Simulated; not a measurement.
**Zn3Fe: a trial structure relaxed**

Aim: relax Zn3Fe from this start, BiF3 (D0_3) type (Fm-3m, No. 225), and see where it ends.

Method: DFT PBE, scalar-relativistic, plane waves, PAW.

## 1. The starting structure

It takes space group Fm-3m (No. 225, cubic). The conventional cell has a = 6.238 Å, b = 6.238 Å, c = 6.238 Å, α = 90.00°, β = 90.00°, γ = 90.00°. Zn (site symmetry m-3m) has 8 Zn at 2.70 Å as nearest neighbours. Zn (site symmetry -43m) has 4 Zn at 2.70 Å and 4 Fe at 2.70 Å as nearest neighbours. Fe (site symmetry m-3m) is surrounded by 8 Zn at 2.70 Å.

Structure file:

```xyz
4
Lattice="0.0000 3.1188 3.1188 3.1188 0.0000 3.1188 3.1188 3.1188 0.0000" Properties=species:S:1:pos:R:3 pbc="T T T"
Zn    3.1188    3.1188    3.1188
Zn    1.5594    1.5594    1.5594
Zn    4.6781    4.6781    4.6781
Fe    0.0000    0.0000    0.0000
```

## 2. Quick check of gap, pressure and forces

input.yaml reads:

```yaml
crystal:
  lattice:
    - [0.0, 3.1187614736, 3.1187614736]
    - [3.1187614736, 0.0, 3.1187614736]
    - [3.1187614736, 3.1187614736, 0.0]
  atoms:
    - { symbol: Zn, position: [0.5, 0.5, 0.5] }
    - { symbol: Zn, position: [0.25, 0.25, 0.25] }
    - { symbol: Zn, position: [0.75, 0.75, 0.75] }
    - { symbol: Fe, position: [0.0, 0.0, 0.0], spin: 4.0 }
basis:
  ecutwfc: 420
kpoints:
  mp_grid: { grid: [6, 6, 6] }
hamiltonian:
  xc: pbe
scf:
  occupations: { method: gaussian, width: 0.1 }
  lower_state_search: "off"
output:
  forces: true
  stress: true
  eigenvalues: true
  populations: true
magnetization:
  spin_polarized: true
```

Launch:

```sh
dft run input.yaml --threads 1 --pin off --max-ram 2560MiB --backend cpu --events-out ev --progress --plain --runs-dir out
```

The log of the run, shortened:

```text
[...]
SCF converged after 14 iterations
Magnetization: 2.3612 μB (27.1806 up, 24.8194 down)
Absolute magnetization: 2.8067 μB (∫|ρ↑−ρ↓|, with the PAW one-centre terms)
Spin contamination: 0.1564 ħ² per cell (⟨S²⟩ above its minimum at these occupations)
Per-site moments (μB) at R_I (Å): [(-0.022699492081107192, 1.1141322490987386), (-0.04176849039960172, 1.1141322490987389), (-0.04176849039960173, 1.1141322490987384), (2.477794979600767, 1.1141322490987384)]
Free energy (F): -14436.964115 eV
[...]
E sigma→0 (E₀):  -14436.956849 eV
Entropy (-TS):   -0.014532 eV (-3.633 meV/atom)
Fermi energy:    11.606039 eV
[...]
--- Forces (eV/Å), atoms counted from 1 ---
  atom   1  Zn     0.00000000    -0.00000000     0.00000000
  atom   2  Zn     0.00000000     0.00000000     0.00000000
  atom   3  Zn    -0.00000000     0.00000000    -0.00000000
  atom   4  Fe    -0.00000000    -0.00000000     0.00000000
[...]
--- Stress (GPa, compression-positive) ---
       -8.628481      -0.000000       0.000000
        0.000000      -8.628481      -0.000000
        0.000000      -0.000000      -8.628481
  P = ⅓ Tr σ = -8.6285 GPa (-86.285 kbar)
--- Band table (eV; the first three rows and the last of 32) ---
[...]
--- Löwdin populations: 4 sites ---
  site symbol       q [e]    m [muB]
     0     Zn     11.3326     0.0158
     1     Zn     11.3108    -0.0092
     2     Zn     11.3108    -0.0092
     3     Fe     16.2339     2.5155
  spilling = 0.034845 (of n_electrons = 52.000000)
```

It took 13 s on 1 thread of Arm Neoverse N1, shared host; peak memory 0.36 GiB.

Per atom:

| atom | moment in the atom's sphere (μB) | Löwdin electrons |
| --- | --- | --- |
| Zn1 | -0.02 | 11.33 |
| Zn2 | -0.04 | 11.31 |
| Zn3 | -0.04 | 11.31 |
| Fe4 | 2.48 | 16.23 |

The Löwdin counts miss 1.81 of the 52 electrons, which the atomic orbitals do not span, so they are no charges.

Read-out: pressure -8.6 GPa, largest force 0.00 eV/Å, gap on this mesh none (metal). With stress or forces this large, a rough relaxation on a coarse mesh goes ahead of the careful one.

## 3. Coarse relaxation

Edit input.yaml of step 2 so:

```diff
@@ -9,3 +9,3 @@
     - { symbol: Zn, position: [0.75, 0.75, 0.75] }
-    - { symbol: Fe, position: [0.0, 0.0, 0.0], spin: 4.0 }
+    - { symbol: Fe, position: [0.0, 0.0, 0.0], spin: 2.73 }
 basis:
@@ -26 +26,6 @@
   spin_polarized: true
+relax:
+  adjacent_minimum: "off"
+  f_tol: 0.04
+  max_steps: 70
+  cell: { stress_tol: 0.4 }
```

Launch:

```sh
dft run input.yaml --threads 1 --pin off --max-ram 2560MiB --backend cpu --events-out ev --progress --plain --runs-dir out
```

The log of the run:

```text
Warning: RAYON_NUM_THREADS=1 ignored (pool sized by the plan → 1); use --threads N
Engine: dft, aarch64-unknown-linux-gnu
Pseudopotentials: kind: paw
Pseudopotential: Zn, paw, valence charge 12, recommended cutoff 420 eV (normal), Zn.paw
Pseudopotential: Fe, paw, valence charge 16, recommended cutoff 420 eV (normal), Fe.paw
Functional definition: PBE
  parameter kappa = 0.804
  parameter beta = 0.06672455060314922
  exchange = pbe_x(kappa = kappa, mu = beta*pi^2/3)
  correlation = pbe_c(beta = beta)
Crystal: 4 atoms, lattice volume = 60.670 Å³
Basis set: ecut = 420 eV, 1243 PW (Γ), exchange–correlation on 60×60×60 points (8 copies of the dense FFT grid, shifted against one another)
Bands: 33, of which v1, the nominal top of the filled ones, is band 26 counted from 1 (25 counted from 0)
Symmetry: 48 space group operations
Space group: Fm-3m (ITA 225), of the structure as read, at distance tolerance 3.9e-5 Å
Magnetic group: BNS 225.116 (UNI 1618), of the structure as read, at distance tolerance 3.9e-5 Å
k-points: 16 of 216
Non-local potential: Zn, projectors of the file, l = 0: 2, l = 1: 2, l = 2: 3, l = 3: 1
Non-local potential: Fe, projectors of the file, l = 0: 3, l = 1: 2, l = 2: 3, l = 3: 1
PAW form: soft (Blöchl's): semilocal exchange-correlation on the pseudo side does not see the compensation charge
PAW one-centre angular grid: Zn, 590 points (default); XC on 64 Gauss nodes
PAW one-centre angular grid: Fe, 590 points (default); XC on 64 Gauss nodes
Initial density: superposition of atomic densities (chi_scale 0.1, normalization cell)
Starting moments: Σ|m| = 2.73 μB on 1 of 4 sites
Initial wavefunctions: pseudopotential atomic-orbital guess
Functional: x = pbe(κ = 0.804, μ = 0.2195149727645171), c = pbe(β = 0.06672455060314922)
SCF iter   1: F=—  HF=-14439.712257 eV  |F-HF|=—  |Δ(HF+E_count)|=         —  Δρ=1.73e-1 (↑4.91e-2 ↓1.73e-1)  dr2=3.44e1  dr2_m=2.74e0  M=0.994 μB ∫|m|=1.283 μB  β_m=0.30  ethr=3.10e-3  ⟨swp⟩=6.1  Hψ=4100  notcnv=0
preconditioner: auto → Kerker (q_TF=auto, 2.659 Å⁻¹)  [metal: Δε(μ)=0.073 eV  Ē_g=8.785 eV  σ=0.100 eV  W_gap=0.39  n_scr=14 (ndim 8)  ℏωp=31.6 eV  f_vac=0.000  D(μ)=1.55/eV (n_scr^D=14)]
spin=Collinear: Kerker preconditioning applied to the charge; magnetization (m = ρ↑ − ρ↓) channel mixes plain (no charge-response kernel on spin).
SCF iter   2: F=—  HF=-14438.407322 eV  |F-HF|=—  |Δ(HF+E_count)|=    1.30e0  Δρ=1.05e-1 (↑6.81e-2 ↓1.05e-1)  dr2=1.28e1  dr2_m=3.18e-1  M=2.825 μB ∫|m|=3.027 μB  β_m=1.00  ethr=3.10e-3  ⟨swp⟩=3.6  Hψ=2559  notcnv=0  defer=62
SCF iter   3: F=—  HF=-14437.002824 eV  |F-HF|=—  |Δ(HF+E_count)|=    1.40e0  Δρ=2.21e-2 (↑2.21e-2 ↓1.78e-2)  dr2=6.24e-1  dr2_m=6.15e-2  M=2.361 μB ∫|m|=2.727 μB  β_m=0.30  ethr=3.10e-3  ⟨swp⟩=3.1  Hψ=2413  notcnv=0  defer=53
SCF iter   4: F=—  HF=-14436.951941 eV  |F-HF|=—  |Δ(HF+E_count)|=   5.09e-2  Δρ=2.44e-2 (↑1.16e-2 ↓2.44e-2)  dr2=8.35e-1  dr2_m=3.86e-2  M=2.341 μB ∫|m|=2.622 μB  β_m=0.30  ethr=1.20e-3  ⟨swp⟩=2.9  Hψ=2380  notcnv=0  defer=54
SCF iter   5: F=—  HF=-14436.918538 eV  |F-HF|=—  |Δ(HF+E_count)|=   3.34e-2  Δρ=1.36e-2 (↑9.01e-3 ↓1.36e-2)  dr2=2.62e-1  dr2_m=1.17e-2  M=2.397 μB ∫|m|=2.845 μB  β_m=1.00  ethr=1.20e-3  ⟨swp⟩=2.4  Hψ=1349  notcnv=0  defer=54
SCF iter   6: F=—  HF=-14436.929819 eV  |F-HF|=—  |Δ(HF+E_count)|=   1.13e-2  Δρ=3.93e-3 (↑3.93e-3 ↓3.48e-3)  dr2=3.30e-2  dr2_m=1.29e-3  M=2.364 μB ∫|m|=2.823 μB  β_m=0.30  ethr=5.04e-4  ⟨swp⟩=1.9  Hψ=1445  notcnv=0  defer=54
SCF iter   7: F=—  HF=-14436.944051 eV  |F-HF|=—  |Δ(HF+E_count)|=   1.42e-2  Δρ=2.37e-3 (↑2.29e-3 ↓2.37e-3)  dr2=7.98e-3  dr2_m=1.28e-3  M=2.362 μB ∫|m|=2.813 μB  β_m=0.30  ethr=6.35e-5  ⟨swp⟩=1.6  Hψ=1054  notcnv=0  defer=54
SCF iter   8: F=—  HF=-14436.951966 eV  |F-HF|=—  |Δ(HF+E_count)|=   7.91e-3  Δρ=2.03e-3 (↑9.86e-4 ↓2.03e-3)  dr2=3.42e-4  dr2_m=1.15e-3  M=2.361 μB ∫|m|=2.802 μB  β_m=0.30  ethr=1.53e-5  ⟨swp⟩=2.0  Hψ=1097  notcnv=0  defer=54
SCF iter   9: F=—  HF=-14436.957302 eV  |F-HF|=—  |Δ(HF+E_count)|=   5.34e-3  Δρ=1.44e-3 (↑1.07e-3 ↓1.44e-3)  dr2=9.46e-5  dr2_m=8.47e-4  M=2.361 μB ∫|m|=2.803 μB  β_m=0.30  ethr=6.59e-7  ⟨swp⟩=2.0  Hψ=1832  notcnv=0  defer=54
SCF iter  10: F=—  HF=-14436.960206 eV  |F-HF|=—  |Δ(HF+E_count)|=   2.90e-3  Δρ=1.23e-3 (↑8.18e-4 ↓1.23e-3)  dr2=1.15e-4  dr2_m=5.58e-4  M=2.361 μB ∫|m|=2.805 μB  β_m=0.30  ethr=1.82e-7  ⟨swp⟩=2.0  Hψ=1878  notcnv=0  defer=54
SCF iter  11: F=—  HF=-14436.961891 eV  |F-HF|=—  |Δ(HF+E_count)|=   1.69e-3  Δρ=9.53e-4 (↑7.89e-4 ↓9.53e-4)  dr2=1.38e-4  dr2_m=3.93e-4  M=2.361 μB ∫|m|=2.806 μB  β_m=0.30  ethr=1.82e-7  ⟨swp⟩=2.0  Hψ=1833  notcnv=0  defer=54
Mixer restart at iter 11: flushing history
spin-set hold released at iteration 11 (site moments contracting): the magnetisation degrees of freedom join the quasi-Newton model from the next iteration; the mixer history was flushed
SCF iter  12: F=—  HF=-14436.962812 eV  |F-HF|=—  |Δ(HF+E_count)|=   9.20e-4  Δρ=8.17e-4 (↑5.68e-4 ↓8.17e-4)  dr2=2.80e-5  dr2_m=2.61e-4  M=2.361 μB ∫|m|=2.805 μB  β_m=0.65  ethr=1.82e-7  ⟨swp⟩=2.0  Hψ=1516  notcnv=0  defer=54
SCF iter  13: F=—  HF=-14436.964255 eV  |F-HF|=—  |Δ(HF+E_count)|=   1.44e-3  Δρ=9.92e-4 (↑7.53e-4 ↓9.92e-4)  dr2=1.65e-3  dr2_m=1.95e-5  M=2.361 μB ∫|m|=2.810 μB  β_m=0.48  ethr=5.38e-8  ⟨swp⟩=2.9  Hψ=1930  notcnv=0  defer=54
SCF iter  14: F=—  HF=-14436.964099 eV  |F-HF|=—  |Δ(HF+E_count)|=   1.56e-4  Δρ=2.04e-4 (↑1.01e-4 ↓2.04e-4)  dr2=1.64e-5  dr2_m=3.31e-6  M=2.361 μB ∫|m|=2.805 μB  β_m=0.74  ethr=5.38e-8  ⟨swp⟩=2.6  Hψ=1956  notcnv=0  defer=54
SCF iter  15: F=—  HF=-14436.964114 eV  |F-HF|=—  |Δ(HF+E_count)|=   1.52e-5  Δρ=7.78e-5 (↑2.59e-5 ↓7.78e-5)  dr2=2.85e-6  dr2_m=5.47e-7  M=2.361 μB ∫|m|=2.805 μB  β_m=0.87  ethr=3.15e-8  ⟨swp⟩=2.0  Hψ=1879  notcnv=0  defer=54
SCF iter  16: F=—  HF=-14436.964116 eV  |F-HF|=—  |Δ(HF+E_count)|=   1.68e-6  Δρ=3.31e-5 (↑2.55e-5 ↓3.31e-5)  dr2=1.08e-6  dr2_m=4.45e-8  M=2.361 μB ∫|m|=2.805 μB  β_m=0.69  ethr=5.48e-9  ⟨swp⟩=2.1  Hψ=1719  notcnv=0  defer=54
iter 17 did not close the SCF: its close was put off for a magnetic moment that had not settled (scf_convergence_deferred on its scf_iter line)
SCF iter  17: F=-14436.964115 eV  HF=-14436.964115 eV  |F-HF|=1.42e-8  |Δ(HF+E_count)|=   7.22e-7  Δρ=1.21e-5 (↑1.21e-5 ↓9.71e-6)  dr2=6.23e-8  dr2_m=3.53e-8  M=2.361 μB ∫|m|=2.805 μB  β_m=0.85  ethr=1.92e-10  ⟨swp⟩=9.2  Hψ=6012  notcnv=0
SCF iter  18: F=-14436.964115 eV  HF=-14436.964115 eV  |F-HF|=5.29e-8  |Δ(HF+E_count)|=   2.98e-8  Δρ=6.30e-6 (↑6.30e-6 ↓3.75e-6)  dr2=5.22e-8  dr2_m=1.10e-9  M=2.361 μB ∫|m|=2.805 μB  ethr=1.20e-10  ⟨swp⟩=2.4  Hψ=3819  notcnv=0
SCF 1 converged in 18 iterations: F = -14436.964115 eV  dr2 = 5.22e-8
relax step   1: F+E_penalty+E_count = -14436.96411517 eV  Δ(F+E_penalty+E_count) = +0.000e0 eV  max|allowed force component| = 1.388e-17 eV/Å  Δτ_max = 0.0000 Å  P = -8.629 GPa  Ω = 60.670 Å³  (18 SCF iters, dr2 threshold 1.00e-7 eV, accepted)
[... 22 lines left out ...]
relax step   2: F+E_penalty+E_count = -14437.14514216 eV  Δ(F+E_penalty+E_count) = -1.810e-1 eV  max|allowed force component| = 2.602e-17 eV/Å  Δτ_max = 0.0000 Å  P = -1.226 GPa  Ω = 55.276 Å³  energy of the carried Pulay correction = +3.380e-3 eV  (11 SCF iters, dr2 threshold 4.00e-7 eV, accepted)
[... 13 lines left out ...]
relax step   3: F+E_penalty+E_count = -14437.14818792 eV  Δ(F+E_penalty+E_count) = -3.046e-3 eV  max|allowed force component| = 3.065e-17 eV/Å  Δτ_max = 0.0000 Å  P = +0.233 GPa  Ω = 54.475 Å³  energy of the carried Pulay correction = +3.910e-3 eV  (8 SCF iters, dr2 threshold 4.00e-7 eV, accepted)
[... 13 lines left out ...]
relax step   4: F+E_penalty+E_count = -14437.14415539 eV  Δ(F+E_penalty+E_count) = +4.033e-3 eV  max|allowed force component| = 3.036e-17 eV/Å  Δτ_max = 0.0000 Å  P = +0.239 GPa  Ω = 54.475 Å³  stress off target by 2.39e-1 GPa  SCF on the basis re-selected at this cell (its energy is not comparable with the rows above)  (8 SCF iters)
basis re-selected at this cell: Δ(F+E_penalty+E_count) = +4.033e-3 eV, ΔP = +0.006 GPa vs the last step (what re-selecting the basis moved, of the pressure what is left beyond the Pulay correction that the steps carried, after the strain that the cell walked since its last selection, with what the two solves' SCF thresholds leave and, on support functions, any second-order correction that the steps lacked; it is no measure of the basis error at this ecutwfc). This SCF's stress stands 2.39e-1 GPa from its target on what of the cell is left free (relax.cell.stress_tol is 4.00e-1 GPa) and its largest allowed force component is 3.04e-17 eV/Å (relax.f_tol is 4.00e-2 eV/Å): within both
SCF converged after 8 iterations
Magnetization: 2.3201 μB (27.1600 up, 24.8400 down)
Absolute magnetization: 2.6255 μB (∫|ρ↑−ρ↓|, with the PAW one-centre terms)
Spin contamination: 0.1163 ħ² per cell (⟨S²⟩ above its minimum at these occupations)
Per-site moments (μB) at R_I (Å): [(-0.010468589554430882, 1.0748379273676267), (-0.02405436493515185, 1.074837927367627), (-0.02405436493515201, 1.0748379273676263), (2.3334074727283918, 1.0748379273676263)]
Free energy (F): -14437.144155 eV
Harris-Foulkes:  -14437.144155 eV  (|F-HF|=1.40e-9)
Internal energy: -14437.128145 eV  (E = F + TS)
E sigma→0 (E₀):  -14437.136150 eV
Entropy (-TS):   -0.016010 eV (-4.003 meV/atom)
Fermi energy:    13.251803 eV
--- Per-component energies (eV) ---
  E_band       = -69.308597
  E_kinetic    = 744.089660
  E_local      = -6762.241082  (includes V_loc(G=0)·N_el)
  E_nonlocal   = 2053.436068
  E_hartree    = 2840.476957
  E_xc         = -531.261276
  E_vxc        = -310.005633  (∫ρ·V_xc dr)
  E_paw        = -6841.745867  (= ΣΔE_a)
  E_vpaw       = -1475.540620  (= ΣTr[D̂ρ^β])
  E_aug_tail   = -0.000349  (compensation charges beyond the density's cutoff)
  E_ewald      = -5939.882255
  E_smearing   = -0.016010  (= −TS)
  E_closure    = 0.000000  (closes the sum)
  Σ components = -14437.144155   (vs F -14437.144155, Δ=0.00e0)
--- Forces (eV/Å), atoms counted from 1 ---
  atom   1  Zn     0.00000000     0.00000000     0.00000000
  atom   2  Zn    -0.00000000    -0.00000000    -0.00000000
  atom   3  Zn     0.00000000     0.00000000     0.00000000
  atom   4  Fe     0.00000000    -0.00000000     0.00000000
  max |Σ_I F_I| component: 4.63e-18 eV/Å
--- Stress (GPa, compression-positive) ---
        0.238831       0.000000       0.000000
        0.000000       0.238831      -0.000000
        0.000000      -0.000000       0.238831
  P = ⅓ Tr σ = 0.2388 GPa (2.388 kbar)
--- Band table (eV; the first three rows and the last of 32) ---
  k-point 0 ↑: bands = ["-74.7811", "-40.8620", "-40.8620", "-40.8620", "2.8325", "5.0730", "5.0730", "5.4181", "5.4181", "5.4181", "5.5051", "5.5051", "5.5051", "6.1408", "6.1408", "6.1920", "6.1920", "6.1920", "6.3226", "6.3226", "10.6969", "10.6969", "10.6969", "11.0221", "11.0221", "16.3255", "16.6117", "16.6117", "16.6117", "17.4636", "17.4636", "17.4636", "18.0131"]
[... 3 lines left out ...]
--- Relaxed structure (3 steps of the walk, 3 accepted, 1 SCFs on fresh bases) ---
  F+E_penalty+E_count = -14437.14415539 eV   max|allowed force component| = 3.036e-17 eV/Å   (the final SCF, on the basis selected at the relaxed cell)
  cell:  # Å, volume = 54.4747 Å³
    - [-3.590396181968566e-34, 3.00876589915597, 3.00876589915597]
    - [3.00876589915597, -6.440619912869537e-34, 3.00876589915597]
    - [3.00876589915597, 3.00876589915597, -2.372532602817009e-34]
  atoms:
    - { symbol: Zn, position: [0.5, 0.5, 0.5] }
    - { symbol: Zn, position: [0.25, 0.25, 0.25] }
    - { symbol: Zn, position: [0.7500000000000001, 0.7500000000000001, 0.7500000000000001] }
    - { symbol: Fe, position: [-1.5251965030947814e-33, 6.781828341877332e-34, 9.868977672672847e-34] }
--- Löwdin populations: 4 sites ---
  site symbol       q [e]    m [muB]
     0     Zn     11.3056     0.0267
     1     Zn     11.2820     0.0017
     2     Zn     11.2820     0.0017
     3     Fe     16.3104     2.3864
  spilling = 0.034999 (of n_electrons = 52.000000)
```

It took 42 s on 1 thread of Arm Neoverse N1, shared host; peak memory 0.37 GiB.

Step by step:

| step | E - E(step 1) (eV/cell) | largest force component (eV/Å) | pressure (GPa) | volume (Å³) |
| --- | --- | --- | --- | --- |
| 1 | 0.0000 | 0.0000 | -8.63 | 60.67 |
| 2 | -0.1810 | 0.0000 | -1.23 | 55.28 |
| 3 | -0.1841 | 0.0000 | 0.23 | 54.47 |
| 4 | -0.1800 | 0.0000 | 0.24 | 54.47 |

Step 1 is the start. Step 4 repeats the geometry before it on a plane-wave basis chosen anew for that cell, so its energy need not be comparable with the rows above.

Lengths and angles in the start's conventional setting:

|  | before | after | change |
| --- | --- | --- | --- |
| a (Å) | 6.238 | 6.018 | -3.5 % |
| b (Å) | 6.238 | 6.018 | -3.5 % |
| c (Å) | 6.238 | 6.018 | -3.5 % |
| volume (Å³/atom) | 15.17 | 13.62 | -10.2 % |
| shortest distance (Å) | 2.701 | 2.606 | -3.5 % |
| space group (0.01 Å) | Fm-3m | Fm-3m | same |

Forces and stress were held to the start's 48 operations: a distortion of lower symmetry was not tested.

Per atom:

| atom | moment in the atom's sphere (μB) | Löwdin electrons |
| --- | --- | --- |
| Zn1 | -0.01 | 11.31 |
| Zn2 | -0.02 | 11.28 |
| Zn3 | -0.02 | 11.28 |
| Fe4 | 2.33 | 16.31 |

The Löwdin counts miss 1.82 of the 52 electrons, which the atomic orbitals do not span, so they are no charges.

## 4. Relaxing cell and atoms

input.yaml reads:

```yaml
crystal:
  lattice:
    - [0.0, 3.0087658992, 3.0087658992]
    - [3.0087658992, 0.0, 3.0087658992]
    - [3.0087658992, 3.0087658992, 0.0]
  atoms:
    - { symbol: Zn, position: [0.5, 0.5, 0.5] }
    - { symbol: Zn, position: [0.25, 0.25, 0.25] }
    - { symbol: Zn, position: [0.75, 0.75, 0.75] }
    - { symbol: Fe, position: [0.0, 0.0, 0.0], spin: 2.57 }
basis:
  ecutwfc: 420
kpoints:
  mp_grid: { grid: [14, 14, 14] }
hamiltonian:
  xc: pbe
scf:
  occupations: { method: gaussian, width: 0.1 }
output:
  forces: true
  stress: true
  eigenvalues: true
  populations: true
magnetization:
  spin_polarized: true
relax:
  adjacent_minimum: "off"
  f_tol: 0.01
  max_steps: 80
  cell: { stress_tol: 0.05 }
```

Launch:

```sh
dft run input.yaml --threads 1 --pin off --max-ram 2560MiB --backend cpu --events-out ev --progress --plain --runs-dir out
```

The log of the run, shortened:

```text
Warning: RAYON_NUM_THREADS=1 ignored (pool sized by the plan → 1); use --threads N
[...]
Pseudopotentials: kind: paw
Pseudopotential: Zn, paw, valence charge 12, recommended cutoff 420 eV (normal), Zn.paw
Pseudopotential: Fe, paw, valence charge 16, recommended cutoff 420 eV (normal), Fe.paw
Functional definition: PBE
[...]
Crystal: 4 atoms, lattice volume = 54.475 Å³
Basis set: ecut = 420 eV, 1067 PW (Γ), exchange–correlation on 60×60×60 points (8 copies of the dense FFT grid, shifted against one another)
Bands: 33, of which v1, the nominal top of the filled ones, is band 26 counted from 1 (25 counted from 0)
Symmetry: 48 space group operations
Space group: Fm-3m (ITA 225), of the structure as read, at distance tolerance 3.8e-5 Å
Magnetic group: BNS 225.116 (UNI 1618), of the structure as read, at distance tolerance 3.8e-5 Å
k-points: 104 of 2744
[...]
Starting moments: Σ|m| = 2.57 μB on 1 of 4 sites
[...]
  P = ⅓ Tr σ = -0.0451 GPa (-0.451 kbar)
--- Band table (eV; the first three rows and the last of 208) ---
[...]
--- Relaxed structure (1 steps of the walk, 1 accepted, 1 SCFs on fresh bases) ---
  F+E_penalty+E_count = -14437.13041641 eV   max|allowed force component| = 2.313e-18 eV/Å   (the final SCF, on the basis selected at the relaxed cell)
  cell:  # Å, volume = 54.4747 Å³
    - [0.0, 3.0087658992, 3.0087658992]
    - [3.0087658992, 0.0, 3.0087658992]
    - [3.0087658992, 3.0087658992, 0.0]
  atoms:
    - { symbol: Zn, position: [0.49999999999999994, 0.49999999999999994, 0.49999999999999994] }
    - { symbol: Zn, position: [0.24999999999999997, 0.24999999999999997, 0.24999999999999997] }
    - { symbol: Zn, position: [0.7499999999999999, 0.7499999999999999, 0.7499999999999999] }
    - { symbol: Fe, position: [0.0, 0.0, 0.0] }
--- Löwdin populations: 4 sites ---
  site symbol       q [e]    m [muB]
     0     Zn     11.2973     0.0168
     1     Zn     11.2766    -0.0048
     2     Zn     11.2766    -0.0048
     3     Fe     16.3142     2.3464
  spilling = 0.035292 (of n_electrons = 52.000000)
```

Wall time 1.8 min (1 thread of Arm Neoverse N1, shared host); peak memory 0.56 GiB.

Relaxation path:

```csv
step,energy from step 1 (eV/cell),largest force component (eV/Å),pressure (GPa),volume (Å³)
1,0.0000,0.0000,-0.05,54.47
2,0.0000,0.0000,-0.05,54.47
```

Step 1 is the start. Step 2 repeats the geometry before it on a plane-wave basis chosen anew for that cell, so its energy need not be comparable with the rows above.

Lengths and angles in the start's conventional setting:

|  | before | after | change |
| --- | --- | --- | --- |
| a (Å) | 6.018 | 6.018 | 0.0 % |
| b (Å) | 6.018 | 6.018 | 0.0 % |
| c (Å) | 6.018 | 6.018 | 0.0 % |
| volume (Å³/atom) | 13.62 | 13.62 | 0.0 % |
| shortest distance (Å) | 2.606 | 2.606 | 0.0 % |
| space group (0.01 Å) | Fm-3m | Fm-3m | same |

The run keeps the 48 symmetry operations of the start, so it could not have lowered the symmetry.

By site:

| atom | moment in the atom's sphere (μB) | Löwdin electrons |
| --- | --- | --- |
| Zn1 | -0.01 | 11.30 |
| Zn2 | -0.03 | 11.28 |
| Zn3 | -0.03 | 11.28 |
| Fe4 | 2.30 | 16.31 |

The Löwdin counts miss 1.84 of the 52 electrons, which the atomic orbitals do not span, so they are no charges.

## 5. Results

Formation energies count from the elements, computed with the same settings in runs not shown here.

```
                          quantity                                                                      value
               cell (conventional)  a = 6.018 Å, b = 6.018 Å, c = 6.018 Å, α = 90.00°, β = 90.00°, γ = 90.00°
                       space group                                                            Fm-3m (No. 225)
                            volume                                                              13.62 Å³/atom
                   gap on the mesh                                                               none (metal)
formation energy from the elements                                                             +0.114 eV/atom
                    largest moment                                                                    2.30 μB
```

What this shows: The space group stayed Fm-3m, and from the first guess the volume went from 15.17 to 13.62 Å³/atom. The formation energy of +0.11 eV/atom is positive, so the elements lie lower than this structure; another structure of the compound can lie lower.
